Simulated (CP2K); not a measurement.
# PM3 run of CH4BFOSi (SMILES O=CB[SiH2]F), part 2 of 2

CP2K 2026.2.

### 3 The distorted shape

The input, run.inp:

```
&global
  project_name run
  run_type ENERGY
  print_level MEDIUM
&end global

&force_eval
  method QUICKSTEP
  &dft
    # Quickstep
    &qs
      method PM3
      eps_default 1.0E-10
      &se
        &coulomb
          cutoff [angstrom] 50
          rc_range [angstrom] 0
        &end coulomb
        &exchange
          cutoff [angstrom] 50
          rc_range [angstrom] 0
        &end exchange
      &end se
    &end qs
    &poisson
      periodic NONE
      poisson_solver ANALYTIC
    &end poisson
    # self-consistent field
    &scf
      scf_guess ATOMIC
      eps_scf 1.0E-06
      max_scf 80
      &diagonalization
        algorithm STANDARD
      &end diagonalization
      &mixing
        method DIRECT_P_MIXING
        alpha 0.4
      &end mixing
    &end scf
    # extra output
    &print
      &moments
        periodic F
        reference COM
        max_moment 1
      &end moments
      &mo ON
        energies T
        occupation_numbers T
        ndigits 6
        &each
          qs_scf 0
        &end each
        add_last NUMERIC
      &end mo
      &hirshfeld OFF
      &end hirshfeld
    &end print
  &end dft
  &subsys
    # box in angstrom
    &cell
      abc 13.2 14.9 13.7
      periodic NONE
    &end cell
    &coord
      O     -0.596987     0.681654     1.810990
      C      0.064213     1.343354     1.017590
      B      0.820613     0.089954     0.602990
      Si     0.115313    -1.106346    -0.837810
      F     -1.360800    -0.349200    -1.659700
      H     -0.069887     2.426254     0.885690
      H      1.801213    -0.183646     1.228890
      H      1.156513    -1.301346    -1.884710
      H     -0.301687    -2.436846    -0.323710
    &end coord
    &topology
      &center_coordinates
      &end center_coordinates
    &end topology
  &end subsys
&end force_eval
```

Command:

```
OMP_NUM_THREADS=1 cp2k.psmp run.inp > run.out
```

Log:

```text
CP2K| version string:                                       CP2K version 2026.2
 CP2K| Input file name                                                   run.inp

 GLOBAL| Basis set file name                                           BASIS_SET
 GLOBAL| Potential file name                                           POTENTIAL
 GLOBAL| Coordinate file name                                      __STD_INPUT__
 GLOBAL| Method name                                                        CP2K
 GLOBAL| Project name                                                        run
 GLOBAL| Run type                                                         ENERGY
 GLOBAL| FFT library                                                       FFTW3
 GLOBAL| Diagonalization library                                       ScaLAPACK
 GLOBAL| Global print level                                               MEDIUM
 GLOBAL| Total number of message passing processes                             1
 GLOBAL| Number of threads for this process                                    1
 GLOBAL| CPU model name                                                  UNKNOWN

 CELL| Volume [angstrom^3]:                                          2694.516000
 CELL| Vector a [angstrom]:      13.200     0.000     0.000   |a| =    13.200000
 CELL| Vector b [angstrom]:       0.000    14.900     0.000   |b| =    14.900000
 CELL| Vector c [angstrom]:       0.000     0.000    13.700   |c| =    13.700000
 CELL| Angle (b,c), alpha [degree]:                                    90.000000
 CELL| Angle (a,c), beta  [degree]:                                    90.000000
 CELL| Angle (a,b), gamma [degree]:                                    90.000000
 CELL| Numerically orthorhombic:                                             YES
 CELL| Periodicity                                                          NONE

 GENERATE|  Preliminary Number of Bonds generated:                             0
 GENERATE|  Achieved consistency in connectivity generation.

                                   2008 - 2015

 SEMIEMPIRICAL|                             Coulomb Integral cutoff/taper values
 SEMIEMPIRICAL| Cutoff [a.u.]                                             94.486
 SEMIEMPIRICAL| Taper  [a.u.]                                             94.486
 SEMIEMPIRICAL| Range  [a.u.]                                              0.000

 SEMIEMPIRICAL|                            Exchange Integral cutoff/taper values
 SEMIEMPIRICAL| Cutoff [a.u.]                                             94.486
 SEMIEMPIRICAL| Taper  [a.u.]                                             94.486
 SEMIEMPIRICAL| Range  [a.u.]                                              0.000

 ATOMIC KIND INFORMATION

  1. Atomic kind: O                                     Number of atoms:       1

     Orbital Basis Set                                             Oxygen_STO-6G

       Number of orbital shell sets:                                           2
       Number of orbital shells:                                               2
       Number of primitive Cartesian functions:                               12
       Number of Cartesian basis functions:                                    4
       Number of spherical basis functions:                                    4
       Norm type:                                                              2

     AE Potential information for                                         Oxygen
       Gaussian exponent of the core charge distribution:               3.753049
       Electronic configuration (s p d ...):                       2   4   0   0

  2. Atomic kind: C                                     Number of atoms:       1

     Orbital Basis Set                                             Carbon_STO-6G

       Number of orbital shell sets:                                           2
       Number of orbital shells:                                               2
       Number of primitive Cartesian functions:                               12
       Number of Cartesian basis functions:                                    4
       Number of spherical basis functions:                                    4
       Norm type:                                                              2

     AE Potential information for                                         Carbon
       Gaussian exponent of the core charge distribution:               3.373250
       Electronic configuration (s p d ...):                       2   2   0   0

  3. Atomic kind: B                                     Number of atoms:       1

     Orbital Basis Set                                              Boron_STO-6G

       Number of orbital shell sets:                                           2
       Number of orbital shells:                                               2
       Number of primitive Cartesian functions:                               12
       Number of Cartesian basis functions:                                    4
       Number of spherical basis functions:                                    4
       Norm type:                                                              2

     AE Potential information for                                          Boron
       Gaussian exponent of the core charge distribution:               2.974420
       Electronic configuration (s p d ...):                       2   1   0   0

  4. Atomic kind: Si                                    Number of atoms:       1

     Orbital Basis Set                                            Silicon_STO-6G

       Number of orbital shell sets:                                           2
       Number of orbital shells:                                               2
       Number of primitive Cartesian functions:                               12
       Number of Cartesian basis functions:                                    4
       Number of spherical basis functions:                                    4
       Norm type:                                                              2

     AE Potential information for                                        Silicon
       Gaussian exponent of the core charge distribution:               1.623245
       Electronic configuration (s p d ...):                       2   2   0   0

  5. Atomic kind: F                                     Number of atoms:       1

     Orbital Basis Set                                           Fluorine_STO-6G

       Number of orbital shell sets:                                           2
       Number of orbital shells:                                               2
       Number of primitive Cartesian functions:                               12
       Number of Cartesian basis functions:                                    4
       Number of spherical basis functions:                                    4
       Norm type:                                                              2

     AE Potential information for                                       Fluorine
       Gaussian exponent of the core charge distribution:               3.858025
       Electronic configuration (s p d ...):                       2   5   0   0

  6. Atomic kind: H                                     Number of atoms:       4

     Orbital Basis Set                                           Hydrogen_STO-6G

       Number of orbital shell sets:                                           1
       Number of orbital shells:                                               1
       Number of primitive Cartesian functions:                                6
       Number of Cartesian basis functions:                                    1
       Number of spherical basis functions:                                    1
       Norm type:                                                              2

     AE Potential information for                                       Hydrogen
       Gaussian exponent of the core charge distribution:              12.500000
       Electronic configuration (s p d ...):                       1   0   0   0

 MOLECULE KIND INFORMATION

 All atoms are their own molecule, skipping detailed information

 TOTAL NUMBERS AND MAXIMUM NUMBERS

  Total number of            - Atomic kinds:                                   6
                             - Atoms:                                          9
                             - Shell sets:                                    14
                             - Shells:                                        14
                             - Primitive Cartesian functions:                 84
                             - Cartesian basis functions:                     24
                             - Spherical basis functions:                     24

  Maximum angular momentum of the orbital basis functions:                     1

 MODULE QUICKSTEP: ATOMIC COORDINATES IN ANGSTROM

   Atom Kind Element         X             Y             Z       Z(eff)     Mass
      1    1 O     8      5.782806      8.136950      8.697850   6.0000  15.9994
      2    2 C     6      6.444006      8.798650      7.904450   4.0000  12.0107
      3    3 B     5      7.200407      7.545250      7.489850   3.0000  10.8110
      4    4 Si   14      6.495106      6.348950      6.049050   4.0000  28.0855
      5    5 F     9      5.018993      7.106096      5.227160   7.0000  18.9984
      6    6 H     1      6.309906      9.881550      7.772550   1.0000   1.0079
      7    6 H     1      8.181007      7.271650      8.115750   1.0000   1.0079
      8    6 H     1      7.536307      6.153950      5.002150   1.0000   1.0079
      9    6 H     1      6.078107      5.018450      6.563150   1.0000   1.0079

 SCF PARAMETERS         Density guess:                                    ATOMIC
                        --------------------------------------------------------
                        max_scf:                                              80
                        max_scf_history:                                       0
                        max_diis:                                              4
                        --------------------------------------------------------
                        eps_scf:                                        1.00E-06
                        eps_scf_history:                                0.00E+00
                        eps_diis:                                       1.00E-01
                        eps_eigval:                                     1.00E-05
                        --------------------------------------------------------
                        level_shift [a.u.]:                             0.000000
                        --------------------------------------------------------
                        Mixing method:                           DIRECT_P_MIXING
                        --------------------------------------------------------
                        No outer SCF

 PW_GRID| Information for grid number                                          1
 PW_GRID| Cutoff [a.u.]                                                      1.0
 PW_GRID| spherical cutoff:                                                   NO
 PW_GRID|   Bounds   1             -6       5                Points:          12
 PW_GRID|   Bounds   2             -7       7                Points:          15
 PW_GRID|   Bounds   3             -6       5                Points:          12
 PW_GRID| Volume element (a.u.^3)   8.418         Volume (a.u.^3)     18183.4955
 PW_GRID| Grid span                                                    FULLSPACE

 POISSON| Solver                                                        ANALYTIC
 POISSON| Periodicity                                                       NONE

 Extrapolation method: initial_guess

 Number of electrons:                                                         28
 Number of occupied orbitals:                                                 14
 Number of molecular orbitals:                                                14

 Number of orbital functions:                                                 24
 Number of independent orbital functions:                                     24

 SCF WAVEFUNCTION OPTIMIZATION

  Step     Update method      Time    Convergence         Total energy    Change
  ------------------------------------------------------------------------------
     1 P_Mix/Diag. 0.40E+00    0.0     0.75769727       -33.0909389867 -3.31E+01
     2 P_Mix/Diag. 0.40E+00    0.0     0.44814117       -34.8245473821 -1.73E+00
     3 P_Mix/Diag. 0.40E+00    0.0     0.27050249       -36.0856889618 -1.26E+00
     4 P_Mix/Diag. 0.40E+00    0.0     0.17356240       -36.9322730534 -8.47E-01
     5 P_Mix/Diag. 0.40E+00    0.0     0.11089810       -37.4766018321 -5.44E-01
     6 P_Mix/Diag. 0.40E+00    0.0     0.07098447       -37.8181016239 -3.41E-01
     7 DIIS/Diag.  0.56E-02    0.0     0.09803696       -38.0292703789 -2.11E-01
     8 DIIS/Diag.  0.29E-02    0.0     0.00856896       -38.3600412735 -3.31E-01
     9 DIIS/Diag.  0.50E-02    0.0     0.01258634       -38.3597883039  2.53E-04
    10 DIIS/Diag.  0.40E-02    0.0     0.01436431       -38.3600371980 -2.49E-04
    11 DIIS/Diag.  0.66E-03    0.0     0.00112616       -38.3602027790 -1.66E-04
    12 DIIS/Diag.  0.23E-03    0.0     0.00062106       -38.3602078790 -5.10E-06
    13 DIIS/Diag.  0.16E-03    0.0     0.00154009       -38.3602093253 -1.45E-06
    14 DIIS/Diag.  0.28E-04    0.0     0.00022520       -38.3602101536 -8.28E-07
    15 DIIS/Diag.  0.22E-04    0.0     0.00011183       -38.3602101806 -2.69E-08
    16 DIIS/Diag.  0.11E-04    0.0     0.00007233       -38.3602101936 -1.30E-08
    17 DIIS/Diag.  0.31E-05    0.0     0.00001518       -38.3602101963 -2.72E-09
    18 DIIS/Diag.  0.14E-05    0.0     0.00000887       -38.3602101965 -1.92E-10
    19 DIIS/Diag.  0.62E-06    0.0     0.00000498       -38.3602101966 -5.63E-11
    20 DIIS/Diag.  0.33E-06    0.0     0.00000116       -38.3602101966 -1.21E-11
    21 DIIS/Diag.  0.26E-06    0.0     0.00000187       -38.3602101966 -1.31E-12
    22 DIIS/Diag.  0.17E-06    0.0     0.00000036       -38.3602101966 -1.38E-12

  *** SCF run converged in    22 steps ***

  Core-core repulsion energy [eV]:                           1620.21842908095209
  Core Hamiltonian energy [eV]:                             -1714.00145922333832
  Two-electron integral energy [eV]:                        -1900.10274866950931
  Electronic energy [eV]:                                   -2664.05283355809297

  Total energy [eV]:                                        -1043.83440447714088

  Atomic reference energy [eV]:                              1040.71515391574121
  Heat of formation [kcal/mol]:                               -71.93163246996590

 MO| EIGENVALUES AND OCCUPATION NUMBERS
 MO|
 MO|  Index      Eigenvalue [a.u.]        Eigenvalue [eV]             Occupation
 MO|      1              -1.412728             -38.442284               2.000000
 MO|      2              -0.865017             -23.538299               2.000000
 MO|      3              -0.713324             -19.410531               2.000000
 MO|      4              -0.659277             -17.939830               2.000000
 MO|      5              -0.613978             -16.707196               2.000000
 MO|      6              -0.586142             -15.949724               2.000000
 MO|      7              -0.558847             -15.207003               2.000000
 MO|      8              -0.556981             -15.156225               2.000000
 MO|      9              -0.540288             -14.701994               2.000000
 MO|     10              -0.525137             -14.289715               2.000000
 MO|     11              -0.462739             -12.591762               2.000000
 MO|     12              -0.429266             -11.680926               2.000000
 MO|     13              -0.385266             -10.483632               2.000000
 MO|     14              -0.374406             -10.188102               2.000000
 MO| Sum:                                                              28.000000
 MO| E(Fermi):           -0.374406 a.u.        -10.188102 eV

 POPULATION ANALYSIS

  # Atom   Element   Kind        Atomic population                    Net charge
       1      O         1                 6.331603                     -0.331603
       2      C         2                 3.842264                      0.157736
       3      B         3                 2.796617                      0.203383
       4      Si        4                 3.423750                      0.576250
       5      F         5                 7.338822                     -0.338822
       6      H         6                 0.934360                      0.065640
       7      H         6                 1.085733                     -0.085733
       8      H         6                 1.131751                     -0.131751
       9      H         6                 1.115100                     -0.115100
 # Total charge                          28.000000                      0.000000

 SE_DIPOLE| Dipole type                                             non-periodic
 SE_DIPOLE| Moment [a.u.]          -0.96333834      -0.28165130       0.03486087
 SE_DIPOLE| Moment [Debye]         -2.44856159      -0.71588614       0.08860750
 SE_DIPOLE| Derivative [a.u.]       0.00000000       0.00000000       0.00000000

 ENERGY| Total FORCE_EVAL ( QS ) energy [hartree]            -38.360210196573298

 MEMORY| Estimated peak process memory [MiB]                                 138

 -------------------------------------------------------------------------------
 ----                             MULTIGRID INFO                            ----
 -------------------------------------------------------------------------------
 total grid count     :          4422              cutoff [a.u.]            1.00

 -------------------------------------------------------------------------------
 -                                                                             -
 -                                T I M I N G                                  -
 -                                                                             -
 -------------------------------------------------------------------------------
 SUBROUTINE                       CALLS  ASD         SELF TIME        TOTAL TIME
                                MAXIMUM       AVERAGE  MAXIMUM  AVERAGE  MAXIMUM
 CP2K                                 1  1.0    0.002    0.002    0.029    0.029
 qs_energies                          1  2.0    0.000    0.000    0.022    0.022
 scf_env_do_scf                       1  3.0    0.000    0.000    0.021    0.021
 scf_env_do_scf_inner_loop           22  4.0    0.001    0.001    0.021    0.021
 qs_scf_new_mos                      22  5.0    0.000    0.000    0.014    0.014
 calculate_dm_sparse                 22  6.0    0.000    0.000    0.007    0.007
 cp_dbcsr_plus_fm_fm_t               22  7.0    0.000    0.000    0.007    0.007
 dbcsr_multiply_generic              22  8.0    0.001    0.001    0.006    0.006
 qs_ks_update_qs_env                 22  5.0    0.000    0.000    0.005    0.005
 rebuild_ks_matrix                   22  6.0    0.000    0.000    0.005    0.005
 build_se_fock_matrix                22  7.0    0.000    0.000    0.005    0.005
 build_fock_matrix_coulomb           22  8.0    0.001    0.001    0.004    0.004
 qs_init_subsys                       1  2.0    0.000    0.000    0.003    0.003
 make_m2s                            44  9.0    0.000    0.000    0.002    0.002
 eigensolver_simple                  22  6.0    0.001    0.001    0.002    0.002
 -------------------------------------------------------------------------------

 -------------------------------------------------------------------------------
```

Wall time 0.22 s (1 thread of Arm Neoverse V2, shared host).

### 4 Results

The summary covers parts 1 to 2.

At PM3:

```
                                                          quantity           value
                                         first shape: total energy    -38.38985 Eh
                                        first shape: dipole moment          2.05 D
                                          first shape: HOMO energy       -10.02 eV
                                    first shape: heat of formation  -90.5 kcal/mol
                                     distorted shape: total energy    -38.36021 Eh
                                    distorted shape: dipole moment          2.55 D
                                      distorted shape: HOMO energy       -10.19 eV
                                distorted shape: heat of formation  -71.9 kcal/mol
energy change with the Si4–F5 bond stretched from 1.610 to 1.851 Å        0.806 eV
```

**Reading.** With the Si4–F5 bond stretched from 1.610 to 1.851 Å the energy rises by 0.81 eV (18.6 kcal/mol). The first shape isn't relaxed at this level, so the change isn't measured from a minimum.
